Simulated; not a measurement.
# Al3BSb4: from a guess to a relaxed structure, part 2 of 3

Aim: relax a trial structure of Al3BSb4 and see where it ends.

DFT PBE, scalar-relativistic, plane waves, PAW. The steps go on from the part before.

### Step 3. A loose first relaxation

input.yaml reads:

```yaml
crystal:
  lattice:
    - [3.9548544, 0.0, 0.0]
    - [0.0, 3.9548544, 0.0]
    - [0.0, 0.0, 11.18601747]
  atoms:
    - { symbol: Al, position: [0.0, 0.0, 0.75] }
    - { symbol: Al, position: [0.0, 0.0, 0.25] }
    - { symbol: Al, position: [0.5, 0.5, 0.5] }
    - { symbol: B, position: [0.5, 0.5, 0.0] }
    - { symbol: Sb, position: [0.5, 0.0, 0.625] }
    - { symbol: Sb, position: [0.0, 0.5, 0.875] }
    - { symbol: Sb, position: [0.5, 0.0, 0.125] }
    - { symbol: Sb, position: [0.0, 0.5, 0.375] }
basis:
  ecutwfc: 420
kpoints:
  mp_grid: { grid: [4, 4, 2] }
hamiltonian:
  xc: pbe
scf:
  occupations: { method: gaussian, width: 0.1 }
  lower_state_search: "off"
output:
  forces: true
  stress: true
  eigenvalues: true
relax:
  adjacent_minimum: "off"
  f_tol: 0.04
  max_steps: 70
  cell: { stress_tol: 0.4 }
```

The run is started by

```
> dft run input.yaml --threads 1 --pin off --max-ram 2560MiB --backend cpu --events-out ev --progress --plain --runs-dir out
```

Log:

```text
Warning: RAYON_NUM_THREADS=1 ignored (pool sized by the plan → 1); use --threads N
Engine: dft, x86_64-unknown-linux-gnu
Pseudopotentials: kind: paw
Pseudopotential: Al, paw, valence charge 3, recommended cutoff 420 eV (normal), Al.paw
Pseudopotential: B, paw, valence charge 3, recommended cutoff 420 eV (normal), B.paw
Pseudopotential: Sb, paw, valence charge 15, recommended cutoff 420 eV (normal), Sb.paw
Functional definition: PBE
  parameter kappa = 0.804
  parameter beta = 0.06672455060314922
  exchange = pbe_x(kappa = kappa, mu = beta*pi^2/3)
  correlation = pbe_c(beta = beta)
Crystal: 8 atoms, lattice volume = 174.959 Å³
Basis set: ecut = 420 eV, 3413 PW (Γ), exchange–correlation on 54×54×150 points (8 copies of the dense FFT grid, shifted against one another)
Bands: 44, of which v1, the nominal top of the filled ones, is band 36 counted from 1 (35 counted from 0)
Symmetry: 8 space group operations
Space group: P-4m2 (ITA 115), of the structure as read, at distance tolerance 5.6e-5 Å
k-points: 12 of 32
Non-local potential: Al, projectors of the file, l = 0: 2, l = 1: 2, l = 2: 1
Non-local potential: B, projectors of the file, l = 0: 2, l = 1: 2, l = 2: 1
Non-local potential: Sb, projectors of the file, l = 0: 2, l = 1: 2, l = 2: 2, l = 3: 2
PAW form: soft (Blöchl's): semilocal exchange-correlation on the pseudo side does not see the compensation charge
PAW one-centre angular grid: Al, 110 points (default); XC on 64 Gauss nodes
PAW one-centre angular grid: B, 110 points (default); XC on 64 Gauss nodes
PAW one-centre angular grid: Sb, 590 points (default); XC on 64 Gauss nodes
Initial density: superposition of atomic densities (neutral atoms: chi_scale 0, normalization atom), corrected by the library's trained network
Initial wavefunctions: pseudopotential atomic-orbital guess
Functional: x = pbe(κ = 0.804, μ = 0.2195149727645171), c = pbe(β = 0.06672455060314922)
SCF iter   1: F=—  HF=-27702.268094 eV  |F-HF|=—  |Δ(HF+E_count)|=         —  Δρ=1.70e-3  dr2=9.72e-3  ethr=1.77e-3  ⟨swp⟩=7.2  Hψ=2338  notcnv=0
preconditioner: auto → Resta (q_TF=auto, 2.353 Å⁻¹)  ε∞=4.7  [insulator: Δε(μ)=0.464 eV  Ē_g=8.227 eV  σ=0.100 eV  W_gap=1.00  n_scr=48 (ndim 8)  ℏωp=15.9 eV  f_vac=0.003  D(μ)=0.01/eV (n_scr^D=0)  ε∞_Penn≈4.7]
SCF iter   2: F=—  HF=-27702.264740 eV  |F-HF|=—  |Δ(HF+E_count)|=   3.35e-3  Δρ=1.02e-3  dr2=2.34e-3  ethr=1.35e-5  ⟨swp⟩=2.0  Hψ=1031  notcnv=0
SCF iter   3: F=—  HF=-27702.264723 eV  |F-HF|=—  |Δ(HF+E_count)|=   1.75e-5  Δρ=3.61e-4  dr2=3.31e-4  ethr=3.25e-6  ⟨swp⟩=2.4  Hψ=912  notcnv=0
SCF iter   4: F=—  HF=-27702.264792 eV  |F-HF|=—  |Δ(HF+E_count)|=   6.93e-5  Δρ=1.54e-4  dr2=6.40e-5  ethr=4.59e-7  ⟨swp⟩=2.2  Hψ=646  notcnv=0
SCF iter   5: F=—  HF=-27702.264809 eV  |F-HF|=—  |Δ(HF+E_count)|=   1.70e-5  Δρ=5.64e-5  dr2=9.59e-6  ethr=8.89e-8  ⟨swp⟩=2.0  Hψ=677  notcnv=0
SCF iter   6: F=—  HF=-27702.264813 eV  |F-HF|=—  |Δ(HF+E_count)|=   3.98e-6  Δρ=1.39e-5  dr2=8.76e-7  ethr=1.33e-8  ⟨swp⟩=2.0  Hψ=898  notcnv=0
SCF iter   7: F=—  HF=-27702.264813 eV  |F-HF|=—  |Δ(HF+E_count)|=   2.25e-7  Δρ=7.52e-6  dr2=1.08e-7  ethr=1.22e-9  ⟨swp⟩=2.0  Hψ=661  notcnv=0
SCF iter   8: F=-27702.264813 eV  HF=-27702.264813 eV  |F-HF|=1.16e-10  |Δ(HF+E_count)|=   1.11e-8  Δρ=1.13e-6  dr2=2.82e-9  ethr=1.39e-10  ⟨swp⟩=9.1  Hψ=2011  notcnv=0
SCF 1 converged in 8 iterations: F = -27702.264813 eV  dr2 = 2.82e-9
relax step   1: F+E_penalty+E_count = -27702.26481333 eV  Δ(F+E_penalty+E_count) = +0.000e0 eV  max|allowed force component| = 3.665e0 eV/Å  Δτ_max = 0.0000 Å  P = +21.364 GPa  Ω = 174.959 Å³  (8 SCF iters, dr2 threshold 1.00e-7 eV, accepted)
Crystal: 8 atoms, lattice volume = 196.739 Å³
Basis set: ecut = 420 eV, 3879 PW (Γ), exchange–correlation on 54×54×150 points (8 copies of the dense FFT grid, shifted against one another)
Initial density: handed on by an earlier stage of this run
Initial wavefunctions: those handed on with the density
iter 1 solved again at ethr=2.75e-4 eV; its pass at ethr=3.10e-3 eV (dr2=1.98e-1 eV) is discarded
SCF iter   1: F=—  HF=-27704.974339 eV  |F-HF|=—  |Δ(HF+E_count)|=         —  Δρ=1.05e-2  dr2=2.02e-1  ethr=2.75e-4  ⟨swp⟩=1.0  Hψ=3325  notcnv=0
preconditioner: auto → Resta (q_TF=auto, 2.307 Å⁻¹)  ε∞=4.7  [insulator: Δε(μ)=0.335 eV  Ē_g=7.778 eV  σ=0.100 eV  W_gap=0.98  n_scr=48 (ndim 8)  ℏωp=15.0 eV  f_vac=0.021  D(μ)=0.07/eV (n_scr^D=0)  ε∞_Penn≈4.7]
SCF iter   2: F=—  HF=-27704.945947 eV  |F-HF|=—  |Δ(HF+E_count)|=   2.84e-2  Δρ=5.36e-3  dr2=4.94e-2  ethr=2.75e-4  ⟨swp⟩=2.2  Hψ=679  notcnv=0
SCF iter   3: F=—  HF=-27704.948558 eV  |F-HF|=—  |Δ(HF+E_count)|=   2.61e-3  Δρ=1.49e-3  dr2=6.05e-3  ethr=6.85e-5  ⟨swp⟩=2.1  Hψ=620  notcnv=0
SCF iter   4: F=—  HF=-27704.950807 eV  |F-HF|=—  |Δ(HF+E_count)|=   2.25e-3  Δρ=3.78e-4  dr2=7.08e-4  ethr=8.40e-6  ⟨swp⟩=2.0  Hψ=706  notcnv=0
SCF iter   5: F=—  HF=-27704.951192 eV  |F-HF|=—  |Δ(HF+E_count)|=   3.84e-4  Δρ=1.70e-4  dr2=9.42e-5  ethr=9.84e-7  ⟨swp⟩=2.0  Hψ=716  notcnv=0
SCF iter   6: F=—  HF=-27704.951258 eV  |F-HF|=—  |Δ(HF+E_count)|=   6.60e-5  Δρ=5.10e-5  dr2=6.84e-6  ethr=1.31e-7  ⟨swp⟩=2.8  Hψ=842  notcnv=0
SCF iter   7: F=-27704.951265 eV  HF=-27704.951265 eV  |F-HF|=1.75e-7  |Δ(HF+E_count)|=   6.84e-6  Δρ=9.85e-6  dr2=2.40e-7  ethr=1.11e-9  ⟨swp⟩=5.9  Hψ=2669  notcnv=0
SCF 2 converged in 7 iterations: F = -27704.951265 eV  dr2 = 2.40e-7
relax step   2: F+E_penalty+E_count = -27704.95126480 eV  Δ(F+E_penalty+E_count) = -2.686e0 eV  max|allowed force component| = 5.707e-1 eV/Å  Δτ_max = 0.1947 Å  P = +7.007 GPa  Ω = 196.739 Å³  energy of the carried Pulay correction = -6.764e-3 eV  (7 SCF iters, dr2 threshold 8.00e-7 eV, accepted)
Crystal: 8 atoms, lattice volume = 211.072 Å³
Basis set: ecut = 420 eV, 4113 PW (Γ), exchange–correlation on 54×54×150 points (8 copies of the dense FFT grid, shifted against one another)
iter 1 solved again at ethr=8.74e-5 eV; its pass at ethr=3.10e-3 eV (dr2=6.29e-2 eV) is discarded
SCF iter   1: F=—  HF=-27705.406694 eV  |F-HF|=—  |Δ(HF+E_count)|=         —  Δρ=4.57e-3  dr2=6.33e-2  ethr=8.74e-5  ⟨swp⟩=1.2  Hψ=3194  notcnv=0
preconditioner: auto → Resta (q_TF=auto, 2.281 Å⁻¹)  ε∞=4.7  [insulator: Δε(μ)=0.285 eV  Ē_g=7.471 eV  σ=0.100 eV  W_gap=0.95  n_scr=48 (ndim 8)  ℏωp=14.5 eV  f_vac=0.019  D(μ)=0.13/eV (n_scr^D=0)  ε∞_Penn≈4.7]
SCF iter   2: F=—  HF=-27705.396965 eV  |F-HF|=—  |Δ(HF+E_count)|=   9.73e-3  Δρ=2.34e-3  dr2=1.39e-2  ethr=8.74e-5  ⟨swp⟩=2.0  Hψ=617  notcnv=0
SCF iter   3: F=—  HF=-27705.397131 eV  |F-HF|=—  |Δ(HF+E_count)|=   1.66e-4  Δρ=7.19e-4  dr2=1.69e-3  ethr=1.93e-5  ⟨swp⟩=2.4  Hψ=652  notcnv=0
SCF iter   4: F=—  HF=-27705.397777 eV  |F-HF|=—  |Δ(HF+E_count)|=   6.47e-4  Δρ=1.80e-4  dr2=1.06e-4  ethr=2.35e-6  ⟨swp⟩=2.0  Hψ=707  notcnv=0
SCF iter   5: F=—  HF=-27705.397850 eV  |F-HF|=—  |Δ(HF+E_count)|=   7.32e-5  Δρ=6.39e-5  dr2=9.71e-6  ethr=1.47e-7  ⟨swp⟩=2.0  Hψ=960  notcnv=0
SCF iter   6: F=-27705.397869 eV  HF=-27705.397869 eV  |F-HF|=3.52e-7  |Δ(HF+E_count)|=   1.85e-5  Δρ=1.47e-5  dr2=6.45e-7  ethr=1.11e-9  ⟨swp⟩=6.6  Hψ=2674  notcnv=0
SCF 3 converged in 6 iterations: F = -27705.397869 eV  dr2 = 6.45e-7
relax step   3: F+E_penalty+E_count = -27705.39786921 eV  Δ(F+E_penalty+E_count) = -4.466e-1 eV  max|allowed force component| = 2.185e-1 eV/Å  Δτ_max = 0.0521 Å  P = +1.504 GPa  Ω = 211.072 Å³  energy of the carried Pulay correction = -1.080e-2 eV  (6 SCF iters, dr2 threshold 8.00e-7 eV, accepted)
Crystal: 8 atoms, lattice volume = 216.353 Å³
Basis set: ecut = 420 eV, 4231 PW (Γ), exchange–correlation on 54×54×150 points (8 copies of the dense FFT grid, shifted against one another)
iter 1 solved again at ethr=1.63e-5 eV; its pass at ethr=3.10e-3 eV (dr2=1.17e-2 eV) is discarded
SCF iter   1: F=—  HF=-27705.437775 eV  |F-HF|=—  |Δ(HF+E_count)|=         —  Δρ=2.08e-3  dr2=1.21e-2  ethr=1.63e-5  ⟨swp⟩=2.6  Hψ=3101  notcnv=0
preconditioner: auto → LDOS  [insulator: Δε(μ)=0.199 eV  Ē_g=7.379 eV  σ=0.100 eV  W_gap=0.83  n_scr=48 (ndim 8)  ℏωp=14.3 eV  f_vac=0.014  D(μ)=0.42/eV (n_scr^D=2)  ε∞_Penn≈4.7  β→1.0]
SCF iter   2: F=—  HF=-27705.438419 eV  |F-HF|=—  |Δ(HF+E_count)|=   6.44e-4  Δρ=1.07e-3  dr2=7.21e-3  ethr=1.63e-5  ⟨swp⟩=2.1  Hψ=963  notcnv=0
SCF iter   3: F=—  HF=-27705.437045 eV  |F-HF|=—  |Δ(HF+E_count)|=   1.37e-3  Δρ=3.67e-4  dr2=1.69e-3  ethr=1.00e-5  ⟨swp⟩=2.3  Hψ=947  notcnv=0
SCF iter   4: F=—  HF=-27705.436771 eV  |F-HF|=—  |Δ(HF+E_count)|=   2.74e-4  Δρ=1.38e-4  dr2=7.43e-5  ethr=2.34e-6  ⟨swp⟩=2.2  Hψ=698  notcnv=0
SCF iter   5: F=—  HF=-27705.436695 eV  |F-HF|=—  |Δ(HF+E_count)|=   7.61e-5  Δρ=2.88e-5  dr2=2.79e-6  ethr=1.03e-7  ⟨swp⟩=2.0  Hψ=958  notcnv=0
SCF iter   6: F=-27705.436695 eV  HF=-27705.436696 eV  |F-HF|=8.87e-8  |Δ(HF+E_count)|=   4.73e-7  Δρ=8.25e-6  dr2=3.14e-7  ethr=1.11e-9  ⟨swp⟩=7.8  Hψ=2263  notcnv=0
SCF 4 converged in 6 iterations: F = -27705.436695 eV  dr2 = 3.14e-7
relax step   4: F+E_penalty+E_count = -27705.43669547 eV  Δ(F+E_penalty+E_count) = -3.883e-2 eV  max|allowed force component| = 9.167e-2 eV/Å  Δτ_max = 0.0271 Å  P = -0.004 GPa  Ω = 216.353 Å³  energy of the carried Pulay correction = -1.221e-2 eV  (6 SCF iters, dr2 threshold 8.00e-7 eV, accepted)
Crystal: 8 atoms, lattice volume = 215.262 Å³
Basis set: ecut = 420 eV, 4181 PW (Γ), exchange–correlation on 54×54×150 points (8 copies of the dense FFT grid, shifted against one another)
iter 1 solved again at ethr=9.06e-6 eV; its pass at ethr=3.10e-3 eV (dr2=6.53e-3 eV) is discarded
SCF iter   1: F=—  HF=-27705.442520 eV  |F-HF|=—  |Δ(HF+E_count)|=         —  Δρ=1.99e-3  dr2=6.68e-3  ethr=9.06e-6  ⟨swp⟩=2.8  Hψ=3045  notcnv=0
preconditioner: auto → Resta (q_TF=auto, 2.273 Å⁻¹)  ε∞=4.8  [insulator: Δε(μ)=0.131 eV  Ē_g=7.383 eV  σ=0.100 eV  W_gap=0.63  n_scr=48 (ndim 8)  ℏωp=14.3 eV  f_vac=0.010  D(μ)=0.65/eV (n_scr^D=2)  ε∞_Penn≈4.8]
SCF iter   2: F=—  HF=-27705.441867 eV  |F-HF|=—  |Δ(HF+E_count)|=   6.53e-4  Δρ=1.03e-3  dr2=1.82e-3  ethr=9.06e-6  ⟨swp⟩=2.0  Hψ=579  notcnv=0
SCF iter   3: F=—  HF=-27705.441849 eV  |F-HF|=—  |Δ(HF+E_count)|=   1.77e-5  Δρ=3.41e-4  dr2=3.19e-4  ethr=2.52e-6  ⟨swp⟩=1.5  Hψ=547  notcnv=0
SCF iter   4: F=—  HF=-27705.441808 eV  |F-HF|=—  |Δ(HF+E_count)|=   4.09e-5  Δρ=5.40e-5  dr2=7.65e-6  ethr=4.44e-7  ⟨swp⟩=2.0  Hψ=690  notcnv=0
SCF iter   5: F=—  HF=-27705.441814 eV  |F-HF|=—  |Δ(HF+E_count)|=   6.18e-6  Δρ=2.00e-5  dr2=1.21e-6  ethr=1.06e-8  ⟨swp⟩=2.0  Hψ=709  notcnv=0
SCF iter   6: F=-27705.441816 eV  HF=-27705.441815 eV  |F-HF|=6.54e-8  |Δ(HF+E_count)|=   1.45e-6  Δρ=5.42e-6  dr2=1.45e-7  ethr=9.57e-10  ⟨swp⟩=7.4  Hψ=2221  notcnv=0
SCF 5 converged in 6 iterations: F = -27705.441816 eV  dr2 = 1.45e-7
relax step   5: F+E_penalty+E_count = -27705.44181555 eV  Δ(F+E_penalty+E_count) = -5.120e-3 eV  max|allowed force component| = 1.551e-1 eV/Å  Δτ_max = 0.0339 Å  P = +0.211 GPa  Ω = 215.262 Å³  energy of the carried Pulay correction = -1.193e-2 eV  (6 SCF iters, dr2 threshold 6.89e-7 eV, accepted)
Crystal: 8 atoms, lattice volume = 216.147 Å³
Basis set: ecut = 420 eV, 4209 PW (Γ), exchange–correlation on 54×54×150 points (8 copies of the dense FFT grid, shifted against one another)
iter 1 solved again at ethr=1.70e-6 eV; its pass at ethr=3.10e-3 eV (dr2=1.22e-3 eV) is discarded
SCF iter   1: F=—  HF=-27705.445882 eV  |F-HF|=—  |Δ(HF+E_count)|=         —  Δρ=8.93e-4  dr2=1.31e-3  ethr=1.70e-6  ⟨swp⟩=2.3  Hψ=2606  notcnv=0
preconditioner: auto → LDOS  [insulator: Δε(μ)=0.177 eV  Ē_g=7.372 eV  σ=0.100 eV  W_gap=0.78  n_scr=48 (ndim 8)  ℏωp=14.3 eV  f_vac=0.011  D(μ)=0.46/eV (n_scr^D=2)  ε∞_Penn≈4.8  β→1.0]
SCF iter   2: F=—  HF=-27705.445768 eV  |F-HF|=—  |Δ(HF+E_count)|=   1.15e-4  Δρ=2.73e-4  dr2=3.59e-4  ethr=1.70e-6  ⟨swp⟩=2.1  Hψ=746  notcnv=0
SCF iter   3: F=—  HF=-27705.445651 eV  |F-HF|=—  |Δ(HF+E_count)|=   1.17e-4  Δρ=9.72e-5  dr2=7.98e-5  ethr=4.99e-7  ⟨swp⟩=2.2  Hψ=770  notcnv=0
SCF iter   4: F=—  HF=-27705.445638 eV  |F-HF|=—  |Δ(HF+E_count)|=   1.29e-5  Δρ=2.77e-5  dr2=3.59e-6  ethr=1.11e-7  ⟨swp⟩=2.0  Hψ=619  notcnv=0
SCF iter   5: F=-27705.445637 eV  HF=-27705.445638 eV  |F-HF|=1.80e-7  |Δ(HF+E_count)|=   6.31e-7  Δρ=5.47e-6  dr2=2.43e-7  ethr=1.11e-9  ⟨swp⟩=7.6  Hψ=2263  notcnv=0
SCF 6 converged in 5 iterations: F = -27705.445637 eV  dr2 = 2.43e-7
relax step   6: F+E_penalty+E_count = -27705.44563733 eV  Δ(F+E_penalty+E_count) = -3.822e-3 eV  max|allowed force component| = 5.219e-3 eV/Å  Δτ_max = 0.0180 Å  P = -0.002 GPa  Ω = 216.147 Å³  energy of the carried Pulay correction = -1.216e-2 eV  (5 SCF iters, dr2 threshold 8.00e-7 eV, accepted)
Basis set: ecut = 420 eV, 4209 PW (Γ), exchange–correlation on 60×60×162 points (8 copies of the dense FFT grid, shifted against one another)
Initial wavefunctions: pseudopotential atomic-orbital guess (no wavefunctions were taken with the density)
iter 1 solved again at ethr=9.34e-7 eV; its pass at ethr=3.10e-3 eV (dr2=6.72e-4 eV) is discarded
SCF iter   1: F=—  HF=-27705.469076 eV  |F-HF|=—  |Δ(HF+E_count)|=         —  Δρ=2.02e-4  dr2=1.40e-5  ethr=9.34e-7  ⟨swp⟩=2.8  Hψ=3367  notcnv=0
preconditioner: auto → LDOS  [insulator: Δε(μ)=0.176 eV  Ē_g=7.371 eV  σ=0.100 eV  W_gap=0.78  n_scr=48 (ndim 8)  ℏωp=14.3 eV  f_vac=0.011  D(μ)=0.46/eV (n_scr^D=2)  ε∞_Penn≈4.8  β→1.0]
SCF iter   2: F=—  HF=-27705.469372 eV  |F-HF|=—  |Δ(HF+E_count)|=   2.97e-4  Δρ=4.07e-5  dr2=7.05e-6  ethr=1.94e-8  ⟨swp⟩=2.0  Hψ=722  notcnv=0
SCF iter   3: F=—  HF=-27705.469369 eV  |F-HF|=—  |Δ(HF+E_count)|=   2.97e-6  Δρ=1.23e-5  dr2=6.22e-7  ethr=9.79e-9  ⟨swp⟩=2.0  Hψ=712  notcnv=0
SCF iter   4: F=—  HF=-27705.469385 eV  |F-HF|=—  |Δ(HF+E_count)|=   1.58e-5  Δρ=4.40e-6  dr2=1.82e-7  ethr=8.64e-10  ⟨swp⟩=2.0  Hψ=837  notcnv=0
SCF iter   5: F=-27705.469385 eV  HF=-27705.469385 eV  |F-HF|=8.37e-10  |Δ(HF+E_count)|=   2.91e-8  Δρ=1.08e-6  dr2=2.95e-9  ethr=7.11e-12  ⟨swp⟩=5.4  Hψ=2459  notcnv=0
SCF 7 converged in 5 iterations: F = -27705.469385 eV  dr2 = 2.95e-9
relax step   7: F+E_penalty+E_count = -27705.46938506 eV  Δ(F+E_penalty+E_count) = -2.375e-2 eV  max|allowed force component| = 5.165e-3 eV/Å  Δτ_max = 0.0000 Å  P = +0.131 GPa  Ω = 216.147 Å³  stress off target by 1.50e-1 GPa  SCF on the basis re-selected at this cell (its energy is not comparable with the rows above)  (5 SCF iters)
basis re-selected at this cell: Δ(F+E_penalty+E_count) = -2.375e-2 eV, ΔP = +0.133 GPa vs the last step (what re-selecting the basis moved, of the pressure what is left beyond the Pulay correction that the steps carried, after the strain that the cell walked since its last selection, with what the two solves' SCF thresholds leave and, on support functions, any second-order correction that the steps lacked; it is no measure of the basis error at this ecutwfc). The dense FFT grid was sized anew with the basis: this SCF ran on 30×30×81 points, the steps before it on 27×27×75, so part of this shift can come from that change (see relax.cell in the input reference). This SCF's stress stands 1.50e-1 GPa from its target on what of the cell is left free (relax.cell.stress_tol is 4.00e-1 GPa) and its largest allowed force component is 5.17e-3 eV/Å (relax.f_tol is 4.00e-2 eV/Å): within both
SCF converged after 5 iterations
Free energy (F): -27705.469385 eV
Harris-Foulkes:  -27705.469385 eV  (|F-HF|=8.37e-10)
Internal energy: -27705.467075 eV  (E = F + TS)
E sigma→0 (E₀):  -27705.468230 eV
Entropy (-TS):   -0.002310 eV (-0.289 meV/atom)
Fermi energy:    6.918449 eV
--- Per-component energies (eV) ---
  E_band       = -802.982807
  E_kinetic    = 938.017090
  E_local      = -7719.719211  (includes V_loc(G=0)·N_el)
  E_nonlocal   = 1498.856585
  E_hartree    = 3495.137007
  E_xc         = -700.055110
  E_vxc        = -503.711631  (∫ρ·V_xc dr)
  E_paw        = -19790.535634  (= ΣΔE_a)
  E_vpaw       = -2006.698085  (= ΣTr[D̂ρ^β])
  E_aug_tail   = -0.000015  (compensation charges beyond the density's cutoff)
  E_ewald      = -5427.167787
  E_smearing   = -0.002310  (= −TS)
  E_closure    = -0.000000  (closes the sum)
  Σ components = -27705.469385   (vs F -27705.469385, Δ=0.00e0)
--- Forces (eV/Å), atoms counted from 1 ---
  atom   1  Al     0.00000000     0.00000000    -0.00008039
  atom   2  Al     0.00000000     0.00000000     0.00008039
  atom   3  Al     0.00000000     0.00000000    -0.00000000
  atom   4  B      0.00000000     0.00000000    -0.00000000
  atom   5  Sb    -0.00000000    -0.00000000    -0.00215497
  atom   6  Sb    -0.00000000    -0.00000000    -0.00516545
  atom   7  Sb    -0.00000000    -0.00000000     0.00516545
  atom   8  Sb    -0.00000000    -0.00000000     0.00215497
  max |Σ_I F_I| component: 1.39e-16 eV/Å
--- Stress (GPa, compression-positive) ---
        0.122166      -0.000000       0.000000
       -0.000000       0.122166       0.000000
        0.000000       0.000000       0.149752
  P = ⅓ Tr σ = 0.1314 GPa (1.314 kbar)
--- Band table (eV; the first three rows and the last of 12) ---
  k-point 0: bands = ["-21.8847", "-21.8847", "-21.8836", "-21.8811", "-21.8679", "-21.8679", "-21.8525", "-21.8493", "-21.8438", "-21.8362", "-21.5894", "-21.5894", "-21.5865", "-21.5865", "-21.5795", "-21.5783", "-21.5756", "-21.5751", "-21.5544", "-21.5534", "-4.6167", "-3.7234", "-3.3966", "-2.1262", "0.7196", "3.0501", "3.4143", "3.8750", "3.8750", "5.0728", "5.0728", "5.5228", "5.5228", "6.7059", "6.8162", "6.8162", "6.9925", "7.4941", "8.3210", "8.5160", "8.5614", "9.5050", "9.5708", "9.5708"]
  k-point 1: bands = ["-21.8847", "-21.8847", "-21.8836", "-21.8811", "-21.8679", "-21.8679", "-21.8525", "-21.8493", "-21.8438", "-21.8362", "-21.5894", "-21.5894", "-21.5865", "-21.5865", "-21.5795", "-21.5783", "-21.5756", "-21.5750", "-21.5544", "-21.5534", "-4.5771", "-3.9791", "-2.8742", "-2.5272", "1.4390", "1.6851", "3.8922", "3.8922", "4.8615", "4.8829", "4.8829", "5.4244", "5.9755", "5.9755", "6.4344", "6.4344", "7.2355", "7.4918", "8.4583", "8.7359", "9.0402", "9.1962", "9.8078", "9.8272"]
  k-point 2: bands = ["-21.8849", "-21.8841", "-21.8823", "-21.8789", "-21.8700", "-21.8695", "-21.8507", "-21.8472", "-21.8428", "-21.8376", "-21.5900", "-21.5890", "-21.5879", "-21.5868", "-21.5776", "-21.5765", "-21.5742", "-21.5734", "-21.5550", "-21.5542", "-4.2039", "-3.3877", "-3.1094", "-2.1982", "0.8365", "1.8022", "2.1991", "3.2009", "4.1475", "4.1981", "4.9427", "5.1206", "5.3476", "5.6254", "5.7333", "6.5595", "7.5866", "8.7584", "9.1882", "9.3759", "9.4151", "9.9863", "9.9905", "10.1036"]
  k-point 11: bands = ["-21.8930", "-21.8783", "-21.8766", "-21.8766", "-21.8744", "-21.8656", "-21.8449", "-21.8449", "-21.8409", "-21.8409", "-21.5918", "-21.5917", "-21.5887", "-21.5867", "-21.5722", "-21.5722", "-21.5688", "-21.5688", "-21.5567", "-21.5567", "-2.2527", "-2.2527", "-2.0771", "-2.0771", "-0.4743", "1.1691", "1.2610", "1.3360", "3.6420", "3.7778", "3.7997", "3.7997", "3.8341", "4.0257", "4.0542", "4.0542", "8.5450", "8.5450", "8.7202", "8.9832", "8.9984", "9.1193", "9.1193", "9.1218"]
--- Relaxed structure (6 steps of the walk, 6 accepted, 1 SCFs on fresh bases) ---
  F+E_penalty+E_count = -27705.46938506 eV   max|allowed force component| = 5.165e-3 eV/Å   (the final SCF, on the basis selected at the relaxed cell)
  cell:  # Å, volume = 216.1470 Å³
    - [4.231619050427283, 1.089470498668434e-33, -1.0213785925016568e-33]
    - [1.089470498668434e-33, 4.231619050427283, 0.0]
    - [-2.8888949184090177e-33, 0.0, 12.070800553109068]
  atoms:
    - { symbol: Al, position: [-1.1573353707933697e-33, -1.6472184286297693e-83, 0.7651540493101967] }
    - { symbol: Al, position: [9.663484029635633e-35, 0.0, 0.23484595068980327] }
    - { symbol: Al, position: [0.5, 0.5, 0.49999999999999994] }
    - { symbol: B, position: [0.5, 0.5, 4.555464198360376e-19] }
    - { symbol: Sb, position: [0.5, 2.1382117680737565e-50, 0.6327237876541861] }
    - { symbol: Sb, position: [1.5940944127627286e-33, 0.5, 0.8989817105692953] }
    - { symbol: Sb, position: [0.5, 2.1382117680737565e-50, 0.10101828943070458] }
    - { symbol: Sb, position: [-2.199013294932832e-34, 0.5, 0.36727621234581387] }
```

It took 51 s on 1 thread of Intel Xeon Platinum 8488C (Sapphire Rapids), shared host; peak memory 0.5 GiB.

Step by step:

```csv
step,E - E(step 1) (eV/cell),largest force component (eV/Å),pressure (GPa),volume (Å³)
1,0.0000,3.6650,21.36,174.96
2,-2.6865,0.5707,7.01,196.74
3,-3.1331,0.2185,1.50,211.07
4,-3.1719,0.0917,0.00,216.35
5,-3.1770,0.1551,0.21,215.26
6,-3.1808,0.0052,0.00,216.15
7,-3.2046,0.0052,0.13,216.15
```

Step 1 is the start. Step 7 repeats the geometry before it on a plane-wave basis chosen anew for that cell, so its energy need not be comparable with the rows above.

|  | before | after | change |
| --- | --- | --- | --- |
| a (Å) | 3.955 | 4.232 | +7.0 % |
| b (Å) | 3.955 | 4.232 | +7.0 % |
| c (Å) | 11.186 | 12.071 | +7.9 % |
| volume (Å³/atom) | 21.87 | 27.02 | +23.5 % |
| shortest distance (Å) | 2.422 | 2.442 | +0.8 % |
| space group (0.01 Å) | P-4m2 | P-4m2 | same |

The run keeps the 8 symmetry operations of the start, so it could not have lowered the symmetry.

(Part 2 of 3 ends here.)
